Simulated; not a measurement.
# Sr3V: a trial structure relaxed, part 2 of 2

Where does Sr3V go from the start given, Cu3Au (L1_2) type (Pm-3m, No. 221)?

DFT PBE, scalar-relativistic, plane waves, PAW.

### 4 Relaxing cell and atoms

input.yaml reads:

```yaml
crystal:
  lattice:
    - [5.4797205185, 0.0, 0.0]
    - [0.0, 5.4797205185, 0.0]
    - [0.0, 0.0, 5.4797205185]
  atoms:
    - { symbol: Sr, position: [0.0, 0.5, 0.5] }
    - { symbol: Sr, position: [0.5, 0.0, 0.5] }
    - { symbol: Sr, position: [0.5, 0.5, 0.0] }
    - { symbol: V, position: [0.0, 0.0, 0.0], spin: 3.89 }
basis:
  ecutwfc: 420
kpoints:
  mp_grid: { grid: [8, 8, 8] }
hamiltonian:
  xc: pbe
scf:
  occupations: { method: gaussian, width: 0.1 }
output:
  forces: true
  stress: true
  eigenvalues: true
  populations: true
magnetization:
  spin_polarized: true
relax:
  adjacent_minimum: "off"
  f_tol: 0.01
  max_steps: 80
  cell: { stress_tol: 0.05 }
```

Command:

```bash
$ dft run input.yaml --threads 1 --pin off --max-ram 2560MiB --backend cpu --events-out ev --progress --plain --runs-dir out
```

Standard output, shortened:

```text
Warning: where an SCF of this run starts from atoms to list the orders of its open shells, V (site 3, from 0) starts with 3.00 μB on its 3d shell, in the place of the 3.89 μB that the deck gives it: its open shells can hold no more by Hund's first rule. To start from spheres of the given [...]
Warning: RAYON_NUM_THREADS=1 ignored (pool sized by the plan → 1); use --threads N
[...]
Pseudopotentials: kind: paw
Pseudopotential: Sr, paw, valence charge 10, recommended cutoff 420 eV (normal), Sr.paw
Pseudopotential: V, paw, valence charge 13, recommended cutoff 420 eV (normal), V.paw
Functional definition: PBE
[...]
Crystal: 4 atoms, lattice volume = 164.541 Å³
Basis set: ecut = 420 eV, 3191 PW (Γ), exchange–correlation on 80×80×80 points (8 copies of the dense FFT grid, shifted against one another)
Bands: 29, of which v1, the nominal top of the filled ones, is band 22 counted from 1 (21 counted from 0)
Symmetry: 48 space group operations
Space group: Pm-3m (ITA 221), of the structure as read, at distance tolerance 5.5e-5 Å
[...]
        0.046328       0.000000      -0.000000
        0.000000       0.046328       0.000000
       -0.000000       0.000000       0.046328
  P = ⅓ Tr σ = 0.0463 GPa (0.463 kbar)
--- Band table (eV; the first three rows and the last of 70) ---
[...]
--- Relaxed structure (2 steps of the walk, 2 accepted, 1 SCFs on fresh bases) ---
  F+E_penalty+E_count = -13542.65982300 eV   max|allowed force component| = 4.446e-30 eV/Å   (the final SCF, on the basis selected at the relaxed cell)
  cell:  # Å, volume = 164.9820 Å³
    - [5.484607212346272, 0.0, -1.6049416203226965e-35]
    - [-4.81482486096809e-35, 5.484607212346272, 0.0]
    - [-1.6049416203226965e-35, 0.0, 5.484607212346272]
  atoms:
    - { symbol: Sr, position: [-1.9220741911579845e-36, 0.5, 0.5] }
    - { symbol: Sr, position: [0.5, -2.1737743828572442e-37, 0.5] }
    - { symbol: Sr, position: [0.5, 0.5, -2.7458202730828386e-37] }
    - { symbol: V, position: [2.7458202730828344e-37, 1.7161376706767715e-38, 1.3729101365414172e-37] }
--- Löwdin populations: 4 sites ---
  site symbol       q [e]    m [muB]
     0     Sr      9.3061    -0.0706
     1     Sr      9.3061    -0.0706
     2     Sr      9.3061    -0.0706
     3      V     13.4696     3.8861
  spilling = 0.037487 (of n_electrons = 43.000000)
```

Run time: 81 s. Hardware: 1 thread of Arm Neoverse V2, shared host; peak memory 0.57 GiB.

Relaxation path:

```
step  energy from step 1 (eV/cell)  largest force component (eV/Å)  pressure (GPa)  volume (Å³)
   1                        0.0000                          0.0000            0.09       164.54
   2                       -0.0002                          0.0000            0.05       164.98
   3                       -0.0002                          0.0000            0.05       164.98
```

Step 1 is the start. Step 3 repeats the geometry before it on a plane-wave basis chosen anew for that cell, so its energy need not be comparable with the rows above.

|  | before | after | change |
| --- | --- | --- | --- |
| a (Å) | 5.480 | 5.485 | +0.1 % |
| b (Å) | 5.480 | 5.485 | +0.1 % |
| c (Å) | 5.480 | 5.485 | +0.1 % |
| volume (Å³/atom) | 41.14 | 41.25 | +0.3 % |
| shortest distance (Å) | 3.875 | 3.878 | +0.1 % |
| space group (0.01 Å) | Pm-3m | Pm-3m | same |

The run keeps the 48 symmetry operations of the start, so it could not have lowered the symmetry.

By site:

```csv
atom,moment in the atom's sphere (μB),Löwdin electrons
Sr1,0.01,9.31
Sr2,0.01,9.31
Sr3,0.01,9.31
V4,3.53,13.47
```

The Löwdin counts miss 1.61 of the 43 electrons, which the atomic orbitals do not span, so they are no charges.

### 5 Results

What follows sums up all 2 parts. Changes of volume or cell count from the first structure of part 1.

Formation energies count from the elements, computed with the same settings in runs not shown here.

| quantity | value |
| --- | --- |
| cell | a = 5.485 Å, b = 5.485 Å, c = 5.485 Å, α = 90.00°, β = 90.00°, γ = 90.00° |
| space group | Pm-3m (No. 221) |
| volume | 41.25 Å³/atom |
| gap on the mesh | none (metal) |
| formation energy from the elements | +0.607 eV/atom |
| largest moment | 3.53 μB |

The space group stayed Pm-3m, and from the first guess the volume went from 27.04 to 41.25 Å³/atom. The formation energy of +0.61 eV/atom is positive, so the elements lie lower than this structure; another structure of the compound can lie lower.
